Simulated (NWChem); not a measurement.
Species: C2H2Cl2 cation, doublet; SMILES of the neutral closed-shell parent Cl/C=C/Cl

```xyz
6

Cl     0.0445    -2.1087     0.0000
C     -0.4629    -0.5239     0.0000
C      0.4629     0.5239     0.0000
Cl    -0.0445     2.1087     0.0000
H     -1.5370    -0.3466     0.0000
H      1.5370     0.3466     0.0000
```
Atoms are numbered in this order, from 1.

Results from NWChem. Pople sets run with spherical d functions. Spin-unrestricted. In the optimisation the excess spin sits in au (C2h, its own frame). All runs use the structure optimised with B3LYP/6-31G* (spherical d), spin-unrestricted. The spin multiplicity was typed, not searched, and may not be the lowest. No stability test was run on the SCF state. B3LYP is NWChem's, with the RPA form of VWN correlation. Atomic charges in e: unrestrained fits to the electrostatic potential beside Mulliken populations; buried atoms are poorly determined by the fit.

For level B3LYP/def2-SVP:

| Quantity | Value |
|---|---|
| Mulliken C2 | 0.11 |
| Mulliken C3 | 0.11 |

**Question.** Estimate the same quantities for level UHF/6-31G*.

**Answer.** 
| Quantity | Value |
|---|---|
| Mulliken C2 | -0.16 |
| Mulliken C3 | -0.16 |
